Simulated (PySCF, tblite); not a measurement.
**C3H6BF3: infrared bands, NMR shifts, spin-spin couplings and electronic excitations in gas and solvents**

Aim: compute the infrared bands, NMR shifts, spin-spin couplings and electronic excitations of C3H6BF3 (`CBCC(F)(F)F`), and see what a dielectric continuum does where one was used.

Computed with tblite 0.8.0 and PySCF 2.14.0, with density-fitted response routines of our own, on a single molecule, in the gas phase or a continuum. Atoms count from 0, in the outputs and in this text.

## (1) Starting geometry

13 atoms, charge 0, multiplicity 1; geometry from: force field or distance geometry start.

Bonds of the start (Å): C0–B1 1.61, B1–C2 1.59, C2–C3 1.54, C3–F4 1.37, C3–F5 1.41, C3–F6 1.38, C0–H7 1.13, C0–H8 1.11, C0–H9 1.10, B1–H10 1.19, C2–H11 1.12, C2–H12 1.08.

## (2) Relaxing the molecule with GFN2-xTB

Job settings and geometry (Å):

```
{"job": {"kind": "relax", "xc": "GFN2-xTB", "basis": "xTB"}, "charge": 0, "multiplicity": 1}
C      1.939500    -0.492200    -0.056800
B      0.412900    -0.652000     0.432500
C     -0.458300     0.674000     0.446700
C     -1.687400     0.369800    -0.425200
F     -2.542300     1.431700    -0.494900
F     -2.326700    -0.692800     0.250600
F     -1.193000    -0.061200    -1.636800
H      1.984400     0.454600    -0.675500
H      2.537000    -0.368700     0.866300
H      2.204600    -1.386500    -0.646800
H     -0.178600    -1.673700     0.275200
H     -0.762400     0.830000     1.517300
H      0.066100     1.567400     0.129700
```

The run is started by

```bash
$ OMP_NUM_THREADS=1 python probes_run.py task.json out
```

One launch serves the whole session: the jobs run in the order shown.

Log:

```text
step      E/eV     max force
  0    -677.22390    2.267
  1    -677.55673    1.516
  2    -677.82050    0.981
  3    -677.85033    0.473
  4    -677.87550    0.386
  5    -677.89558    0.558
  6    -677.92097    0.521
  7    -677.94042    0.389
  8    -677.95798    0.317
  9    -677.97161    0.416
 10    -677.98326    0.397
 11    -677.99212    0.261
 12    -677.99931    0.242
 13    -678.00692    0.297
 14    -678.01467    0.345
 15    -678.02023    0.217
 16    -678.02360    0.138
 17    -678.02621    0.162
 18    -678.02868    0.211
 19    -678.03038    0.144
 20    -678.03118    0.067
 21    -678.03169    0.060
 22    -678.03230    0.093
 23    -678.03293    0.097
 24    -678.03340    0.063
 25    -678.03371    0.066
 26    -678.03400    0.063
 27    -678.03435    0.074
 28    -678.03471    0.062
 29    -678.03499    0.035
 30    -678.03521    0.041
 31    -678.03548    0.051
 32    -678.03586    0.062
 33    -678.03627    0.057
 34    -678.03658    0.042
 35    -678.03678    0.034
 36    -678.03698    0.040
 37    -678.03725    0.045
 38    -678.03751    0.046
 39    -678.03769    0.033
 40    -678.03780    0.030
 41    -678.03794    0.038
 42    -678.03815    0.060
 43    -678.03843    0.061
 44    -678.03867    0.035
 45    -678.03884    0.034
 46    -678.03900    0.041
 47    -678.03928    0.066
 48    -678.03974    0.087
 49    -678.04035    0.079
 50    -678.04092    0.069
 51    -678.04141    0.049
 52    -678.04178    0.064
 53    -678.04207    0.056
 54    -678.04228    0.039
 55    -678.04244    0.031
 56    -678.04260    0.039
 57    -678.04275    0.044
 58    -678.04287    0.032
 59    -678.04298    0.027
 60    -678.04312    0.034
 61    -678.04329    0.049
 62    -678.04346    0.042
 63    -678.04357    0.019
 64    -678.04362    0.019
 65    -678.04368    0.024
 66    -678.04375    0.034
 67    -678.04386    0.033
 68    -678.04402    0.031
 69    -678.04426    0.043
 70    -678.04468    0.058
 71    -678.04550    0.106
 72    -678.04685    0.144
 73    -678.04823    0.133
 74    -678.05001    0.106
 75    -678.05135    0.115
 76    -678.05224    0.202
 77    -678.05368    0.104
 78    -678.05505    0.064
 79    -678.05668    0.062
 80    -678.05819    0.127
 81    -678.06009    0.137
 82    -678.06281    0.120
 83    -678.06383    0.107
 84    -678.06373    0.185
 85    -678.06545    0.048
 86    -678.06597    0.062
 87    -678.06666    0.087
 88    -678.06725    0.063
 89    -678.06840    0.077
 90    -678.06804    0.181
 91    -678.06933    0.106
 92    -678.06992    0.075
 93    -678.07080    0.080
 94    -678.07126    0.114
 95    -678.07212    0.045
 96    -678.07254    0.027
 97    -678.07280    0.031
 98    -678.07290    0.033
 99    -678.07304    0.019
100    -678.07310    0.031
101    -678.07315    0.025
102    -678.07320    0.031
103    -678.07326    0.028
104    -678.07336    0.021
105    -678.07340    0.016
106    -678.07345    0.011
107    -678.07347    0.011
108    -678.07348    0.012
109    -678.07350    0.015
110    -678.07353    0.019
111    -678.07356    0.017
112    -678.07360    0.017
113    -678.07364    0.018
114    -678.07369    0.018
115    -678.07377    0.028
116    -678.07388    0.037
117    -678.07405    0.038
118    -678.07430    0.037
119    -678.07463    0.036
120    -678.07494    0.063
121    -678.07510    0.093
122    -678.07520    0.100
123    -678.07551    0.036
124    -678.07568    0.045
125    -678.07593    0.052
126    -678.07612    0.034
127    -678.07618    0.029
128    -678.07620    0.017
129    -678.07625    0.011
130    -678.07627    0.014
131    -678.07629    0.015
132    -678.07632    0.017
133    -678.07636    0.012
134    -678.07639    0.013
135    -678.07641    0.008
```

Relaxation path: (not every step is listed)

```csv
step,energy from step 0 (eV),largest force (eV/Å)
0,0.0000,2.2666
1,-0.3328,1.5158
2,-0.5966,0.9808
3,-0.6264,0.4732
4,-0.6516,0.3860
5,-0.6717,0.5580
6,-0.6971,0.5213
7,-0.7165,0.3891
8,-0.7341,0.3166
20,-0.8073,0.0665
32,-0.8120,0.0623
44,-0.8148,0.0349
56,-0.8187,0.0389
68,-0.8201,0.0312
80,-0.8343,0.1269
92,-0.8460,0.0753
104,-0.8495,0.0209
116,-0.8500,0.0372
128,-0.8523,0.0173
130,-0.8524,0.0144
131,-0.8524,0.0153
132,-0.8524,0.0167
133,-0.8525,0.0123
134,-0.8525,0.0132
135,-0.8525,0.0081
```

Distances of close pairs at the start and the end, largest changes first:

```csv
bond,before (Å),after (Å),change (Å)
C3–F5,1.412,1.343,-0.069
C0–B1,1.611,1.563,-0.048
C0–H7,1.132,1.087,-0.045
C3–F6,1.378,1.343,-0.034
C2–H11,1.124,1.093,-0.031
C2–C3,1.537,1.508,-0.029
B1–H10,1.191,1.169,-0.022
C0–H8,1.107,1.090,-0.017
```

The next job starts from the end point, and lists it.

## (3) Harmonic vibrations with GFN2-xTB

Job settings and geometry (Å):

```
{"job": {"kind": "ir", "xc": "GFN2-xTB", "basis": "xTB"}, "charge": 0, "multiplicity": 1}
C      2.039141    -0.497875     0.243311
B      0.505447    -0.653746    -0.012588
C     -0.420217     0.633844     0.008344
C     -1.884118     0.366670    -0.235540
F     -2.626536     1.492938    -0.208016
F     -2.424430    -0.451309     0.683032
F     -2.119213    -0.198035    -1.431518
H      2.378605     0.522396     0.399964
H      2.334181    -1.085040     1.112534
H      2.607775    -0.919289    -0.584737
H      0.042290    -1.708369    -0.214782
H     -0.343055     1.146348     0.970586
H     -0.094258     1.351953    -0.748316
```

Log:

```text
mode    cm-1     km/mol
  1      19.0      0.02
  2      63.2      1.38
  3      93.6      7.70
  4     136.7      0.86
  5     292.0      2.03
  6     309.2      2.78
  7     355.2      6.23
  8     459.0      7.25
  9     490.2     11.01
 10     541.4      0.43
 11     584.6     36.90
 12     684.6      1.64
 13     774.2      2.07
 14     841.3     21.09
 15     858.7    114.62
 16     966.0      3.48
 17     989.7    311.15
 18    1007.6    161.76
 19    1048.0    208.01
 20    1140.9     45.53
 21    1172.8    121.64
 22    1194.7    184.55
 23    1279.3    243.74
 24    1376.8     45.51
 25    1408.1     23.58
 26    1468.5      1.40
 27    1482.5      4.64
 28    2662.6     88.71
 29    2972.9      3.89
 30    2988.5      3.92
 31    3003.3     13.19
 32    3023.8      8.75
 33    3047.8     32.35
```

Which atoms move in the most intense modes:

```csv
cm⁻¹,km/mol,atoms
859,114.6,"B1 26 %, H10 16 %, C2 15 %"
990,311.1,"C3 33 %, H12 20 %, H11 20 %, F5 11 %"
1008,161.8,"C3 34 %, B1 14 %, C0 13 %, F4 11 %"
1048,208.0,"C3 27 %, B1 19 %, H7 16 %, C0 14 %"
1173,121.6,"C3 39 %, H12 26 %, H11 25 %"
1195,184.6,C3 69 %
1279,243.7,"C2 37 %, H11 21 %, H12 21 %"
2663,88.7,H10 92 %
```

## (4) Optimising the geometry at PBE0-D3(BJ)/def2-SVP

Job settings and geometry (Å):

```
{"job": {"xc": "PBE0", "basis": "def2-SVP", "d3": "d3bj", "grid": 1, "shake": 0.01, "kind": "geom"}, "charge": 0, "multiplicity": 1}
C      2.059550    -0.523430     0.247490
B      0.499770    -0.658270    -0.014740
C     -0.440420     0.631520    -0.000310
C     -1.850890     0.368930    -0.239070
F     -2.629350     1.486260    -0.218570
F     -2.428340    -0.446490     0.680650
F     -2.109640    -0.200030    -1.431280
H      2.394060     0.527850     0.394910
H      2.332350    -1.079630     1.131880
H      2.605080    -0.921720    -0.574710
H      0.033430    -1.711290    -0.205960
H     -0.337250     1.147260     0.977290
H     -0.122540     1.362170    -0.757910
```

Log:

```text
step   0  E = -441.53340817  max force = 0.064184
step   1  E = -441.53874545  max force = 0.030600
step   2  E = -441.53959825  max force = 0.007264
step   3  E = -441.53993527  max force = 0.001681
step   4  E = -441.53996580  max force = 0.000534
step   5  E = -441.53999854  max force = 0.002102
step   6  E = -441.54002460  max force = 0.002943
step   7  E = -441.54005246  max force = 0.001121
step   8  E = -441.54006904  max force = 0.000662
step   9  E = -441.54007852  max force = 0.001428
step  10  E = -441.54009395  max force = 0.002396
step  11  E = -441.54009950  max force = 0.002421
step  12  E = -441.54012134  max force = 0.001302
step  13  E = -441.54012835  max force = 0.000612
step  14  E = -441.54011168  max force = 0.000810
step  15  E = -441.54011856  max force = 0.000389
step  16  E = -441.54012478  max force = 0.000163
step  17  E = -441.54013139  max force = 0.000230
optimisation converged
```

Run time: 95 s. Hardware: 1 thread of Arm Neoverse V2, shared host; peak memory 0.53 GiB.

Along the way:

```csv
step,energy from step 0 (eV),largest force component (eV/Å)
0,0.0000,3.3005
1,-0.1452,1.5735
2,-0.1684,0.3735
3,-0.1776,0.0864
4,-0.1784,0.0275
5,-0.1793,0.1081
6,-0.1800,0.1513
7,-0.1808,0.0576
8,-0.1813,0.0340
9,-0.1815,0.0734
10,-0.1819,0.1232
11,-0.1821,0.1245
12,-0.1827,0.0670
13,-0.1829,0.0315
14,-0.1824,0.0417
15,-0.1826,0.0200
16,-0.1828,0.0084
17,-0.1829,0.0118
```

Distances of close pairs at the start and the end, largest changes first:

```csv
bond,before (Å),after (Å),change (Å)
C2–C3,1.454,1.500,+0.046
B1–H10,1.167,1.211,+0.044
C0–H9,1.064,1.104,+0.040
C0–B1,1.587,1.559,-0.029
C0–H8,1.080,1.106,+0.026
B1–C2,1.596,1.573,-0.023
C3–F4,1.362,1.340,-0.022
C3–F5,1.358,1.339,-0.019
```

The final coordinates are the input of the step that follows.

```csv
at the end point,value
point group (found at 0.08 Å tolerance),C1
"rotational constants (GHz, main isotopes)","5.077, 1.398, 1.379"
dipole moment (D),2.84
```

## (5) Nuclear shieldings: PBE0/pcSseg-1

Job settings and geometry (Å):

```
{"job": {"kind": "nmr", "xc": "PBE0", "basis": "pcSseg-1"}, "charge": 0, "multiplicity": 1}
C      1.987296    -0.706367    -0.075141
B      0.433126    -0.652203    -0.180424
C     -0.365089     0.673067     0.104762
C     -1.861132     0.563446     0.087030
F     -2.459929     1.731069     0.358301
F     -2.296953    -0.318776     0.995556
F     -2.311092     0.160761    -1.107239
H      2.489463     0.244528     0.155175
H      2.248831    -1.440753     0.709613
H      2.416792    -1.130156    -0.999473
H     -0.167737    -1.657572    -0.488683
H     -0.051164     1.099635     1.072682
H     -0.059471     1.419823    -0.650166
```

Level: GIAO PBE0/pcSseg-1 NMR shielding, non-relativistic, gas phase.

Log:

```text
coarse grid: 11328 points
cycle   1  E = -441.6255608143  dE =  8.254e-01  |g| = 9.001e-01  |ddm| = 2.984e+00
cycle   2  E = -441.5186900862  dE =  1.069e-01  |g| = 1.261e+00  |ddm| = 1.053e+00
cycle   3  E = -441.7680324878  dE = -2.493e-01  |g| = 7.459e-02  |ddm| = 6.096e-01
cycle   4  E = -441.7690113438  dE = -9.789e-04  |g| = 3.413e-02  |ddm| = 7.224e-02
cycle   5  E = -441.7692670508  dE = -2.557e-04  |g| = 3.530e-03  |ddm| = 2.621e-02
cycle   6  E = -441.7692700566  dE = -3.006e-06  |g| = 8.539e-04  |ddm| = 4.635e-03
final grid: 111880 points
cycle   7  E = -441.8267676398  dE = -4.260e-05  |g| = 7.401e-03  |ddm| = 2.261e-02
cycle   8  E = -441.8267625574  dE =  5.082e-06  |g| = 9.363e-03  |ddm| = 1.129e-02
cycle   9  E = -441.8267799268  dE = -1.737e-05  |g| = 7.239e-04  |ddm| = 5.736e-03
cycle  10  E = -441.8267800131  dE = -8.628e-08  |g| = 2.189e-04  |ddm| = 5.485e-04
cycle  11  E = -441.8267800212  dE = -8.124e-09  |g| = 3.930e-05  |ddm| = 1.294e-04
cycle  12  E = -441.8267800215  dE = -3.211e-10  |g| = 8.942e-06  |ddm| = 3.522e-05
converged SCF energy = -441.8267800215

GIAO shielding tensors (ppm)
atom      isotropic    diamagn.    paramagn.     s11        s22        s33       span
  0 C      168.555     253.189     -84.634    139.314    179.908    186.441     47.127
  1 B       13.330     190.797    -177.466    -59.310    -23.787    123.088    182.398
  2 C      144.831     256.754    -111.923    124.222    140.675    169.595     45.374
  3 C       51.857     242.845    -190.987     44.961     53.927     56.684     11.723
  4 F      250.676     470.661    -219.985    167.265    245.255    339.508    172.243
  5 F      254.830     474.308    -219.478    170.645    253.911    339.934    169.290
  6 F      256.169     473.986    -217.817    171.661    256.434    340.413    168.752
  7 H       30.179      30.974      -0.795     26.784     29.918     33.836      7.052
  8 H       30.190      28.779       1.411     26.745     27.960     35.865      9.119
  9 H       29.956      28.700       1.256     26.533     27.721     35.612      9.079
 10 H       23.576      29.531      -5.955     17.460     25.372     27.897     10.438
 11 H       29.044      31.686      -2.643     24.747     29.253     33.131      8.384
 12 H       29.236      31.347      -2.112     24.826     29.513     33.368      8.542
```

It took 12 s on 1 thread of Arm Neoverse V2, shared host; peak memory 0.8 GiB.

Shifts follow as δ = σ(reference) − σ, with reference shieldings (ppm) from runs at the same level and on the same kind of geometry: ¹H TMS 31.27, ¹³C TMS 184.4, ¹⁹F CFCl3 177.2, ¹¹B BF3·OEt2 100.7. The references are single molecules in the gas phase, so shifts against H2O, NH3, PH3, H3PO4 or CFCl3 are not on the usual liquid scales and can be off by tens of ppm. Atoms listed in one row are averaged.

```csv
atoms,environment,σ (ppm),δ (ppm),δ scaled to CDCl3
C3,CF3 carbon,51.9,132.6,128.2
C2,sp3 CH2 bonded to B,144.8,39.6,37.9
C0,methyl carbon bonded to B,168.6,15.9,14.9
H10,hydrogen on a boron bonded to 2 C,23.58,7.69,–
"H11, H12",hydrogen on an sp3 CH2 bonded to B,29.14,2.13,2.23
"H7, H8, H9",hydrogen on a methyl carbon bonded to B,30.11,1.16,1.31
B1,"boron bonded to 2 C, H",13.3,87.4,–
"F4, F5, F6",fluorine of a CF3 group,253.9,-76.6,–
```

The scaled column applies a straight-line fit of computed shieldings to shifts measured in CDCl3, and one for carbons that bear F (root-mean-square error 0.21 ppm for H, 2.0 ppm for C).

The run also stored atomic charges by several schemes (e):

```csv
atoms,Mulliken,IAO,Hirshfeld,ESP fit
C0,-0.54,-0.57,-0.19,-0.69
B1,0.32,0.22,0.19,0.68
C2,-0.55,-0.46,-0.17,-0.69
C3,0.80,0.82,0.26,0.70
"F4, F5, F6",-0.27,-0.29,-0.10,-0.23
```

Mayer bond orders: C0–B1 1.07, B1–C2 0.94, C2–C3 1.05, C3–F4 1.01, C3–F5 0.99, C3–F6 0.99.

[end of part 1 of 3]
